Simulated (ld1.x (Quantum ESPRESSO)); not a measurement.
# A PAW potential for zinc, from input to tests

Task: generate the file, and judge it by its errors in other configurations, its logarithmic derivatives, its ghosts and its cutoff.

Method: ld1.x (Quantum ESPRESSO) 7.5, PBEsol, scalar-relativistic.

### Step 1. The design

The settings as typed:

* element: zinc (Zn, Z = 30)
* type: PAW
* frozen core: [Ar]
* valence charge: 12
* reference configuration: 3d10 4s2 4p0
* partial waves: 4s (bound): rcut 1.80, rcutus 2.05 bohr; 4s channel at 0.4 Ry: rcut 1.80, rcutus 2.05 bohr; 4p (bound, empty): rcut 2.80, rcutus 3.25 bohr; 4p channel at 2.6 Ry: rcut 2.80, rcutus 3.25 bohr; 3d (bound): rcut 0.70, rcutus 0.90 bohr; 3d channel at -0.25 Ry: rcut 0.70, rcutus 0.90 bohr
* local potential: all-electron potential smoothed inside 2.95 bohr (lloc = -1)
* core correction: Bessel-smoothed model core inside 0.50 bohr
* augmentation charge: BESSEL, radius 0.65 bohr

### Step 2. Generating the potential

The input, Zn.in:

```
 &input
   title='Zn', zed=30., rel=1, dft='PBESOL', iswitch=3,
   config='[Ar] 3d10 4s2 4p0',
   nld=3, rlderiv=3.55, eminld=-3.0, emaxld=5.0, deld=0.02
 /
 &inputp
   pseudotype=3, lpaw=.true., tm=.true., lloc=-1, rcloc=2.95,
   nlcc=.true., new_core_ps=.true., rcore=0.50,
   which_augfun='BESSEL', rmatch_augfun=0.65,
   file_pseudopw='Zn.UPF', file_wfcaegen='ae.wfc', file_wfcncgen='nc.wfc', file_beta='beta', file_chi='chi', file_wfcusgen='us.wfc'
 /
6
4S  1  0   2.00   0.00  1.80  2.05  0.0
4S  1  0   0.00   0.40  1.80  2.05  0.0
4P  2  1   0.00   0.00  2.80  3.25  0.0
4P  2  1   0.00   2.60  2.80  3.25  0.0
3D  3  2  10.00   0.00  0.70  0.90  0.0
3D  3  2   0.00  -0.25  0.70  0.90  0.0
 &test
   configts(1)='3d10 4s2 4p0'
 /
```

Command:

```sh
$ ld1.x < Zn.in > Zn.out
```

Output in Zn.out (without the banner and most projector matrices):

```text
     Program LD1 v.7.5
     --------------------------- All-electron run ----------------------------

     Zn
     scalar relativistic calculation

     atomic number is 30.00
     dft =PBESOL   lsd =0 sic =0 latt =0  beta=0.20 tr2=1.0E-14
     Exchange-correlation= PBESOL
                           (   1   4  10   8   0   0   0)
     mesh =1201 r(mesh) =  99.36527 a.u. xmin = -7.00 dx = 0.01250
     1 Ry =  13.60569312 eV, c = 137.03599908

     n l     nl                  e(Ry)          e(Ha)          e(eV)
     1 0     1S 1( 2.00)      -699.5044      -349.7522     -9517.2419
     2 0     2S 1( 2.00)       -85.0583       -42.5292     -1157.2776
     2 1     2P 1( 6.00)       -73.7533       -36.8766     -1003.4647
     3 0     3S 1( 2.00)        -9.4756        -4.7378      -128.9227
     3 1     3P 1( 6.00)        -6.1192        -3.0596       -83.2557
     3 2     3D 1(10.00)        -0.7474        -0.3737       -10.1684
     4 0     4S 1( 2.00)        -0.4408        -0.2204        -5.9977
     4 1     4P 1( 0.00)        -0.0790        -0.0395        -1.0753

     final scf error:  5.9E-15 reached in  28 iterations

     Etot =   -3589.203378 Ry,   -1794.601689 Ha,  -48833.599715 eV

     Ekin =    3645.971382 Ry,    1822.985691 Ha,   49605.967760 eV
     Encl =   -8652.161112 Ry,   -4326.080556 Ha, -117718.648944 eV
     Eh   =    1557.122957 Ry,     778.561478 Ha,   21185.737103 eV
     Exc  =    -140.136604 Ry,     -70.068302 Ha,   -1906.655635 eV

     normalization and overlap integrals

     s(1S/1S) =  1.000000  <r> =   0.0503  <r2> =    0.0034  r(max) =   0.0329
     s(2S/2S) =  1.000000  <r> =   0.2264  <r2> =    0.0604  r(max) =   0.1894
     s(2P/2P) =  1.000000  <r> =   0.1984  <r2> =    0.0483  r(max) =   0.1513
     s(3S/3S) =  1.000000  <r> =   0.6815  <r2> =    0.5371  r(max) =   0.5908
     s(3P/3P) =  1.000000  <r> =   0.7137  <r2> =    0.6024  r(max) =   0.5908
     s(3D/3D) =  1.000000  <r> =   0.9119  <r2> =    1.1332  r(max) =   0.5620
     s(4S/4S) =  1.000000  <r> =   2.6422  <r2> =    8.2026  r(max) =   2.0882
     s(4P/4P) =  1.000000  <r> =   4.2950  <r2> =   22.8714  r(max) =   3.0383

     ------------------------ End of All-electron run ------------------------

     --------------------- Generating PAW atomic setup --------------------

      Generating local potential from pseudized AE potential:
      Matching radius rcloc =   2.9500

      Local pseudo, rcloc= 2.926 Estimated cut-off energy=     2.84 Ry

      Computing core charge for nlcc:

       r > 0.50 : true rho core
      Core charge pseudized with two Bessel functions
      Integrated core pseudo-charge :   9.09
      Wfc-us  4S rcutus= 2.062  Estimated cut-off energy=    10.40 Ry
      Wfc-us  4S rcutus= 2.062  Estimated cut-off energy=    11.84 Ry
      Wfc-us  4P rcutus= 3.234  Estimated cut-off energy=     7.20 Ry
      Wfc-us  4P rcutus= 3.234  Estimated cut-off energy=     6.81 Ry
      Wfc-us  3D rcutus= 0.904  Estimated cut-off energy=   139.72 Ry
      Wfc-us  3D rcutus= 0.904  Estimated cut-off energy=   141.79 Ry

     Required augmentation: BESSEL   radius:    0.650000
     Suggested rho cutoff for augmentation: 232.85 Ry

     Estimated PAW energy = -240.925344 Ryd

     The PAW screened D coefficients
     0.27806     0.27491     0.00000     0.00000     0.00000     0.00000
     0.27491     0.27042     0.00000     0.00000     0.00000     0.00000
     0.00000     0.00000     0.02883     0.01973     0.00000     0.00000
     0.00000     0.00000     0.01973     0.12962     0.00000     0.00000
     0.00000     0.00000     0.00000     0.00000   -10.51648    -6.61721
     0.00000     0.00000     0.00000     0.00000    -6.61721    -4.19518

     The PAW descreened D coefficients (US)
    -0.69609    -0.68209     0.00000     0.00000     0.00000     0.00000
    -0.68209    -0.67096     0.00000     0.00000     0.00000     0.00000
     0.00000     0.00000    -0.41910    -0.08831     0.00000     0.00000
     0.00000     0.00000    -0.08831     0.12268     0.00000     0.00000
     0.00000     0.00000     0.00000     0.00000    -9.87021    -6.18628
     0.00000     0.00000     0.00000     0.00000    -6.18628    -3.90811

     ------------------- End of pseudopotential generation -------------------

     [... the all-electron block is printed once more ...]


     Computing logarithmic derivative in   3.55222
     Computing logarithmic derivative in   3.55222
     Computing the partial wave expansion
     R is outside the sphere for l=    0 j= 0.00
     R is outside the sphere for l=    0 j= 0.00
     R is outside the sphere for l=    1 j= 0.00
     R is outside the sphere for l=    1 j= 0.00
     R is outside the sphere for l=    2 j= 0.00
     R is outside the sphere for l=    2 j= 0.00

     ---------------------- Testing the pseudopotential ----------------------

     Zn
     scalar relativistic calculation

     atomic number is 30.00   valence charge is 12.00
     dft = SLA  PW   PSX  PSC   lsd =0 sic =0 latt =0  beta=0.20 tr2=1.0E-14
     mesh =1201 r(mesh) =  99.36527 xmin = -7.00 dx = 0.01250

     n l     nl             e AE (Ry)        e PS (Ry)    De AE-PS (Ry)
     3 2     3D   1(10.00)       -0.74737       -0.74737        0.00000
     1 0     4S   1( 2.00)       -0.44082       -0.44082        0.00000
     2 1     4P   1( 0.00)       -0.07904       -0.07904        0.00000

     eps = 3.5E-16  iter =  6

     Etot =   -3589.203378 Ry,   -1794.601689 Ha,  -48833.599715 eV
     Etotps =  -240.925343 Ry,    -120.462671 Ha,   -3277.956276 eV

     Ekin =     226.613744 Ry,     113.306872 Ha,    3083.237054 eV
     Encl =    -450.374981 Ry,    -225.187491 Ha,   -6127.663782 eV
     Ehrt =     122.972495 Ry,      61.486247 Ha,    1673.126029 eV
     Ecxc =    -140.136600 Ry,     -70.068300 Ha,   -1906.655577 eV
     (Ecc =     -19.127038 Ry,      -9.563519 Ha,    -260.236610 eV)

     ---------------------- End of pseudopotential test ----------------------
```

Wall time 1.5 s (1 thread of Neoverse-V2, shared host). (Generation and the later configuration tests together.)

All-electron and pseudo partial waves u(r) = r·R(r), from the program's wave files:

| r (bohr) | 4s AE | 4s PS |
| --- | --- | --- |
| 0.163 | 0.1673 | 0.0686 |
| 0.325 | -0.1107 | 0.1369 |
| 0.488 | -0.2771 | 0.2056 |
| 0.650 | -0.2105 | 0.2734 |
| 0.813 | -0.0393 | 0.3407 |
| 0.975 | 0.1459 | 0.4053 |
| 1.138 | 0.3092 | 0.4667 |
| 1.300 | 0.4375 | 0.5224 |
| 1.463 | 0.5321 | 0.5711 |
| 1.625 | 0.5965 | 0.6107 |
| 1.788 | 0.6365 | 0.6397 |
| 1.950 | 0.6566 | 0.6568 |
| 2.113 | 0.6614 | 0.6614 |
| 2.275 | 0.6543 | 0.6543 |
| 2.438 | 0.6383 | 0.6383 |
| 2.600 | 0.6159 | 0.6159 |
| 2.763 | 0.5888 | 0.5888 |
| 2.925 | 0.5588 | 0.5588 |
| 3.088 | 0.5268 | 0.5268 |
| 3.250 | 0.4941 | 0.4941 |
| 3.413 | 0.4611 | 0.4611 |
| 3.575 | 0.4288 | 0.4288 |
| 3.738 | 0.3971 | 0.3971 |
| 3.900 | 0.3669 | 0.3669 |
| 4.063 | 0.3379 | 0.3379 |
| 4.225 | 0.3107 | 0.3107 |

### Step 3. Transferability test

The input, Zn.test.in:

```
 &input
   title='Zn', zed=30., rel=1, dft='PBESOL', iswitch=2,
   config='[Ar] 3d10 4s2 4p0'
 /
 &test
   file_pseudo='Zn.UPF', nconf=8,
   configts(1)='3d10 4s2 4p0',
   configts(2)='3d10 4s1 4p0',
   configts(3)='3d10 4s0 4p0',
   configts(4)='3d9 4s0 4p0',
   configts(5)='3d10 4s0 4p1',
   configts(6)='3d10 4s1.5 4p0',
   configts(7)='3d9 4s2 4p0',
   configts(8)='3d8 4s0 4p0'
 /
```

Command:

```sh
$ ld1.x < Zn.test.in > Zn.test.out
```

Zn.test.out, the pseudopotential blocks, each with the warnings that came before it:

```text
     ---------------------- Testing the pseudopotential ----------------------

     Zn
     scalar relativistic calculation

     atomic number is 30.00   valence charge is 12.00
     dft =SLA  PW   PSX  PSC   lsd =0 sic =0 latt =0  beta=0.20 tr2=1.0E-14
     mesh =1201 r(mesh) =  99.36527 xmin = -7.00 dx = 0.01250

     n l     nl             e AE (Ry)        e PS (Ry)    De AE-PS (Ry)
     3 2     3D   1(10.00)       -0.74737       -0.74737        0.00000
     1 0     4S   1( 2.00)       -0.44082       -0.44082        0.00000
     2 1     4P   1( 0.00)       -0.07904       -0.07904        0.00000

     eps = 2.5E-16  iter =  6

     Etot =   -3589.203378 Ry,   -1794.601689 Ha,  -48833.599715 eV
     Etotps =  -240.925343 Ry,    -120.462671 Ha,   -3277.956276 eV

     Ekin =     226.613744 Ry,     113.306872 Ha,    3083.237054 eV
     Encl =    -450.374981 Ry,    -225.187491 Ha,   -6127.663782 eV
     Ehrt =     122.972495 Ry,      61.486247 Ha,    1673.126029 eV
     Ecxc =    -140.136600 Ry,     -70.068300 Ha,   -1906.655577 eV
     (Ecc =     -19.127038 Ry,      -9.563519 Ha,    -260.236610 eV)

     ---------------------- End of pseudopotential test ----------------------

     Warning: n=3, l=2 expected 0 nodes, found 1
     ---------------------- Testing the pseudopotential ----------------------

     Zn
     scalar relativistic calculation

     atomic number is 30.00   valence charge is 12.00
     dft =SLA  PW   PSX  PSC   lsd =0 sic =0 latt =0  beta=0.20 tr2=1.0E-14
     mesh =1201 r(mesh) =  99.36527 xmin = -7.00 dx = 0.01250

     n l     nl             e AE (Ry)        e PS (Ry)    De AE-PS (Ry)
     3 2     3D   1(10.00)       -1.45468       -1.45201       -0.00268
     1 0     4S   1( 1.00)       -1.02785       -1.02842        0.00057
     2 1     4P   1( 0.00)       -0.56657       -0.56698        0.00041

     eps = 8.6E-15  iter = 14

     Etot =   -3588.475779 Ry,   -1794.237890 Ha,  -48823.700231 eV
     Etotps =  -240.197408 Ry,    -120.098704 Ha,   -3268.052222 eV
     dEtot_ae =       0.727599 Ry
     dEtot_ps =       0.727935 Ry,   Delta E=      -0.000336 Ry

     Ekin =     226.297847 Ry,     113.148924 Ha,    3078.939064 eV
     Encl =    -441.669083 Ry,    -220.834542 Ha,   -6009.214011 eV
     Ehrt =     114.906129 Ry,      57.453065 Ha,    1563.377535 eV
     Ecxc =    -139.732301 Ry,     -69.866151 Ha,   -1901.154809 eV
     (Ecc =     -19.127038 Ry,      -9.563519 Ha,    -260.236610 eV)

     ---------------------- End of pseudopotential test ----------------------

     ---------------------- Testing the pseudopotential ----------------------

     Zn
     scalar relativistic calculation

     atomic number is 30.00   valence charge is 12.00
     dft =SLA  PW   PSX  PSC   lsd =0 sic =0 latt =0  beta=0.20 tr2=1.0E-14
     mesh =1201 r(mesh) =  99.36527 xmin = -7.00 dx = 0.01250

     n l     nl             e AE (Ry)        e PS (Ry)    De AE-PS (Ry)
     3 2     3D   1(10.00)       -2.26633       -2.26179       -0.00454
     1 0     4S   1( 0.00)       -1.67795       -1.67889        0.00094
     2 1     4P   1( 0.00)       -1.13417       -1.13589        0.00172

     eps = 4.7E-15  iter =  8

     Etot =   -3587.127202 Ry,   -1793.563601 Ha,  -48805.351898 eV
     Etotps =  -238.847904 Ry,    -119.423952 Ha,   -3249.691291 eV
     dEtot_ae =       2.076176 Ry
     dEtot_ps =       2.077438 Ry,   Delta E=      -0.001262 Ry

     Ekin =     225.400760 Ry,     112.700380 Ha,    3066.733564 eV
     Encl =    -431.281739 Ry,    -215.640870 Ha,   -5867.886992 eV
     Ehrt =     106.341634 Ry,      53.170817 Ha,    1446.851639 eV
     Ecxc =    -139.308559 Ry,     -69.654279 Ha,   -1895.389503 eV
     (Ecc =     -19.127038 Ry,      -9.563519 Ha,    -260.236610 eV)

     ---------------------- End of pseudopotential test ----------------------

     ---------------------- Testing the pseudopotential ----------------------

     Zn
     scalar relativistic calculation

     atomic number is 30.00   valence charge is 12.00
     dft =SLA  PW   PSX  PSC   lsd =0 sic =0 latt =0  beta=0.20 tr2=1.0E-14
     mesh =1201 r(mesh) =  99.36527 xmin = -7.00 dx = 0.01250

     n l     nl             e AE (Ry)        e PS (Ry)    De AE-PS (Ry)
     3 2     3D   1( 9.00)       -3.72556       -3.76441        0.03885  !
     1 0     4S   1( 0.00)       -2.59338       -2.59467        0.00129
     2 1     4P   1( 0.00)       -1.93722       -1.94044        0.00322

     eps = 5.3E-16  iter =  7

     Etot =   -3584.149866 Ry,   -1792.074933 Ha,  -48764.843178 eV
     Etotps =  -235.857043 Ry,    -117.928522 Ha,   -3208.998554 eV
     dEtot_ae =       5.053512 Ry
     dEtot_ps =       5.068299 Ry,   Delta E=      -0.014787 Ry

     Ekin =     218.424761 Ry,     109.212381 Ha,    2971.820273 eV
     Encl =    -408.316900 Ry,    -204.158450 Ha,   -5555.434439 eV
     Ehrt =      91.800718 Ry,      45.900359 Ha,    1249.012404 eV
     Ecxc =    -137.765623 Ry,     -68.882812 Ha,   -1874.396792 eV
     (Ecc =     -19.127038 Ry,      -9.563519 Ha,    -260.236610 eV)

     ---------------------- End of pseudopotential test ----------------------

     ---------------------- Testing the pseudopotential ----------------------

     Zn
     scalar relativistic calculation

     atomic number is 30.00   valence charge is 12.00
     dft =SLA  PW   PSX  PSC   lsd =0 sic =0 latt =0  beta=0.20 tr2=1.0E-14
     mesh =1201 r(mesh) =  99.36527 xmin = -7.00 dx = 0.01250

     n l     nl             e AE (Ry)        e PS (Ry)    De AE-PS (Ry)
     3 2     3D   1(10.00)       -1.58570       -1.58252       -0.00318
     1 0     4S   1( 0.00)       -1.10961       -1.10933       -0.00028
     2 1     4P   1( 1.00)       -0.63646       -0.63672        0.00027

     eps = 4.4E-15  iter = 11

     Etot =   -3588.008485 Ry,   -1794.004242 Ha,  -48817.342364 eV
     Etotps =  -239.730167 Ry,    -119.865083 Ha,   -3261.695084 eV
     dEtot_ae =       1.194893 Ry
     dEtot_ps =       1.195176 Ry,   Delta E=      -0.000282 Ry

     Ekin =     226.009820 Ry,     113.004910 Ha,    3075.020255 eV
     Encl =    -439.607121 Ry,    -219.803560 Ha,   -5981.159581 eV
     Ehrt =     113.484759 Ry,      56.742379 Ha,    1544.038800 eV
     Ecxc =    -139.617625 Ry,     -69.808812 Ha,   -1899.594558 eV
     (Ecc =     -19.127038 Ry,      -9.563519 Ha,    -260.236610 eV)

     ---------------------- End of pseudopotential test ----------------------

     ---------------------- Testing the pseudopotential ----------------------

     Zn
     scalar relativistic calculation

     atomic number is 30.00   valence charge is 12.00
     dft =SLA  PW   PSX  PSC   lsd =0 sic =0 latt =0  beta=0.20 tr2=1.0E-14
     mesh =1201 r(mesh) =  99.36527 xmin = -7.00 dx = 0.01250

     n l     nl             e AE (Ry)        e PS (Ry)    De AE-PS (Ry)
     3 2     3D   1(10.00)       -1.08586       -1.08454       -0.00132
     1 0     4S   1( 1.50)       -0.72436       -0.72462        0.00026
     2 1     4P   1( 0.00)       -0.30877       -0.30887        0.00010

     eps = 5.8E-15  iter = 15

     Etot =   -3588.913068 Ry,   -1794.456534 Ha,  -48829.649846 eV
     Etotps =  -240.634942 Ry,    -120.317471 Ha,   -3274.005170 eV
     dEtot_ae =       0.290310 Ry
     dEtot_ps =       0.290401 Ry,   Delta E=      -0.000091 Ry

     Ekin =     226.518307 Ry,     113.259153 Ha,    3081.938567 eV
     Encl =    -446.247857 Ry,    -223.123929 Ha,   -6071.511403 eV
     Ehrt =     119.034626 Ry,      59.517313 Ha,    1619.548589 eV
     Ecxc =    -139.940017 Ry,     -69.970008 Ha,   -1903.980923 eV
     (Ecc =     -19.127038 Ry,      -9.563519 Ha,    -260.236610 eV)

     ---------------------- End of pseudopotential test ----------------------

     ---------------------- Testing the pseudopotential ----------------------

     Zn
     scalar relativistic calculation

     atomic number is 30.00   valence charge is 12.00
     dft =SLA  PW   PSX  PSC   lsd =0 sic =0 latt =0  beta=0.20 tr2=1.0E-14
     mesh =1201 r(mesh) =  99.36527 xmin = -7.00 dx = 0.01250

     n l     nl             e AE (Ry)        e PS (Ry)    De AE-PS (Ry)
     3 2     3D   1( 9.00)       -1.93657       -1.98172        0.04515  !
     1 0     4S   1( 2.00)       -1.17029       -1.16692       -0.00337
     2 1     4P   1( 0.00)       -0.65881       -0.66057        0.00177

     eps = 7.0E-15  iter = 14

     Etot =   -3587.885309 Ry,   -1793.942655 Ha,  -48815.666476 eV
     Etotps =  -239.589419 Ry,    -119.794709 Ha,   -3259.780109 eV
     dEtot_ae =       1.318069 Ry
     dEtot_ps =       1.335924 Ry,   Delta E=      -0.017855 Ry

     Ekin =     222.129418 Ry,     111.064709 Ha,    3022.224698 eV
     Encl =    -432.457660 Ry,    -216.228830 Ha,   -5883.886206 eV
     Ehrt =     109.569292 Ry,      54.784646 Ha,    1490.766161 eV
     Ecxc =    -138.830469 Ry,     -69.415235 Ha,   -1888.884762 eV
     (Ecc =     -19.127038 Ry,      -9.563519 Ha,    -260.236610 eV)

     ---------------------- End of pseudopotential test ----------------------

     ---------------------- Testing the pseudopotential ----------------------

     Zn
     scalar relativistic calculation

     atomic number is 30.00   valence charge is 12.00
     dft =SLA  PW   PSX  PSC   lsd =0 sic =0 latt =0  beta=0.20 tr2=1.0E-14
     mesh =1201 r(mesh) =  99.36527 xmin = -7.00 dx = 0.01250

     n l     nl             e AE (Ry)        e PS (Ry)    De AE-PS (Ry)
     3 2     3D   1( 8.00)       -5.38835       -5.52042        0.13207  !
     1 0     4S   1( 0.00)       -3.61692       -3.60929       -0.00764  !
     2 1     4P   1( 0.00)       -2.85998       -2.88025        0.02026  !

     eps = 2.1E-17  iter =  9

     Etot =   -3579.609029 Ry,   -1789.804514 Ha,  -48703.061946 eV
     Etotps =  -231.234621 Ry,    -115.617310 Ha,   -3146.107286 eV
     dEtot_ae =       9.594349 Ry
     dEtot_ps =       9.690722 Ry,   Delta E=      -0.096373 Ry

     Ekin =     207.492717 Ry,     103.746358 Ha,    2823.082229 eV
     Encl =    -379.487015 Ry,    -189.743507 Ha,   -5163.183865 eV
     Ehrt =      76.583344 Ry,      38.291672 Ha,    1041.969479 eV
     Ecxc =    -135.823667 Ry,     -67.911833 Ha,   -1847.975130 eV
     (Ecc =     -19.127038 Ry,      -9.563519 Ha,    -260.236610 eV)

     ---------------------- End of pseudopotential test ----------------------
```

Excitation and ionisation energies from 3d10 4s2 4p0, with the error of the potential. A star marks tests that logged a warning.

```tsv
valence configuration	charge	ΔE all-electron (eV)	error AE − PS (meV)
3d10 4s1 4p0 *	+1	9.899	-4.6
3d10 4s0 4p0	+2	28.248	-17
3d9 4s0 4p0	+3	68.757	-201
3d10 4s0 4p1	+1	16.257	-3.8
3d10 4s1.5 4p0	+0.5	3.950	-1.2
3d9 4s2 4p0	+1	17.933	-243
3d8 4s0 4p0	+4	130.538	-1311
```

### Step 4. Scattering by logarithmic derivatives

Taken from the files of the generation run. The phase is arctan(r·u′/u) with u = r·R, unwrapped, with energies in Ry. A pole is an energy at which the radial function vanishes at the test radius. The pseudo phase is shifted by a multiple of π to meet the all-electron one at the reference energy. Levels narrower than the energy grid can be missing from the poles. Left out: s, where the overlap operator is not positive , so their phases aren't trusted. The last column is the largest difference on the grid between −1 and +1 Ry.

```tsv
channel	radius (bohr)	reference (Ry)	poles AE	poles PS	window around the reference with phases within 0.05 rad (Ry)	largest difference near zero (rad)
p	3.55	-0.08	0.62, 4.29	0.62, 4.17	the whole range	0.003
d	3.55	-0.75	-0.73, 1.90	-0.73, 1.91	below 3.2	0.003
```

Phases (rad) along the scan:

| E (Ry) | d AE | d PS | p AE | p PS |
| --- | --- | --- | --- | --- |
| -3.00 | 1.413 | 1.413 | 1.402 | 1.401 |
| -2.52 | 1.399 | 1.399 | 1.385 | 1.384 |
| -2.04 | 1.382 | 1.382 | 1.361 | 1.361 |
| -1.56 | 1.357 | 1.357 | 1.325 | 1.325 |
| -1.08 | 1.315 | 1.315 | 1.261 | 1.260 |
| -0.60 | -1.834 | -1.834 | 1.096 | 1.095 |
| -0.12 | -1.968 | -1.968 | -0.047 | -0.047 |
| 0.36 | -2.320 | -2.320 | -1.429 | -1.431 |
| 0.84 | -3.870 | -3.867 | -1.644 | -1.647 |
| 1.32 | -4.520 | -4.518 | -1.790 | -1.795 |
| 1.80 | -4.690 | -4.688 | -2.087 | -2.096 |
| 2.28 | -4.791 | -4.787 | -3.583 | -3.590 |
| 2.76 | -4.906 | -4.892 | -4.405 | -4.405 |
| 3.24 | -5.185 | -5.116 | -4.578 | -4.580 |
| 3.72 | -6.849 | -6.405 | -4.655 | -4.661 |
| 4.20 | -7.585 | -7.508 | -4.705 | -4.716 |
| 4.68 | -7.732 | -7.698 | -4.745 | -4.767 |

### Step 5. Plane-wave convergence, by spherical Bessel functions

A separate test, outside the generator: the pseudo-atom's Hamiltonian at the reference potential is diagonalised in spherical Bessel functions j_l(qr) that vanish at 20 bohr, with q² up to the cutoff.

No cutoffs are read. The overlap operator is not positive in s (lowest eigenvalue -9.814), so the test is not defined there. The ghost test is not conclusive.

### Step 6. Summary of results

| quantity | value |
| --- | --- |
| cutoffs | not determined |
| bound ghosts | not determined |
| largest test error (AE − PS) | -1311 meV, for 3d8 4s0 4p0 |
| largest phase difference near zero energy, channels read | 0.003 rad |
| lowest eigenvalue of the overlap (Bessel basis) | -9.814 (s) |

In words: The overlap operator is not positive definite in s, so a plane-wave run would break down once the basis is large enough. By total energies transferability is poor: the largest error is 1311 meV on 130.5 eV, for 3d8 4s0 4p0. That test lies far up in energy; among those under 40 eV, nearer to bonding, the largest error is 243 meV. No cutoffs are read. Ghosts could not be judged. Near zero energy the phases of the channels with partial waves that could be evaluated agree within 0.003 rad.
